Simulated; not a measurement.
# Cd2TeO3: from a guess to a relaxed structure, part 3 of 3

The task: take a trial cell of Cd2TeO3 to zero force and stress.

DFT PBE, scalar-relativistic, plane waves, PAW. The steps go on from the part before.

**7. Why it ended so**

Nothing was computed: the input was turned down at the start. It says: «invalid value for `kpoints.mp_grid.grid`: each dimension must be in 1..=255»

In the input, kpoints.mp_grid.grid is [0, 6, 12]. No mesh follows from the k-point block as it stands.

What to do: set kpoints.mp_grid.grid to [6, 6, 12].

**8. Outcome**

This closing draws on all 3 parts. Changes of volume or cell count from the first structure of part 1.

```
                                                              quantity                                                                       value
                                symmetry at the end (tolerance 0.05 Å)                                                space group P6/mmm (No. 191)
                                                     conventional cell  a = 6.007 Å, b = 6.007 Å, c = 3.023 Å, α = 90.00°, β = 90.00°, γ = 120.00°
                                                                volume                                                               15.74 Å³/atom
energy over the elements (uncorrected; H, N, O, F and Cl as molecules)                                                               -0.19 eV/atom
                                                       gap on the mesh                                                                none (metal)
```

What this shows: The space group P6/mmm (No. 191) is kept, and the volume per atom shrinks by 12.9 % from the first guess. A negative formation energy is needed for stability but isn't enough; other structures and compounds were not set against it here. No finished test with a distortion of lower symmetry is shown, so the end may be a saddle point. The runs treat Te without spin-orbit coupling.

Wall times with 6 atoms in the input, where recorded: PBE single point, 6.2 s; PBE cell relaxation (3 runs), 26 to 73 s each. They ran on one thread of Intel Xeon at 2.7 GHz. Launch command: `dft run input.yaml --threads 1 --pin off --max-ram 2560MiB --backend cpu --events-out ev --progress --plain --runs-dir out`. This isn't a like-for-like benchmark. The hosts were shared, and the program was a development build.
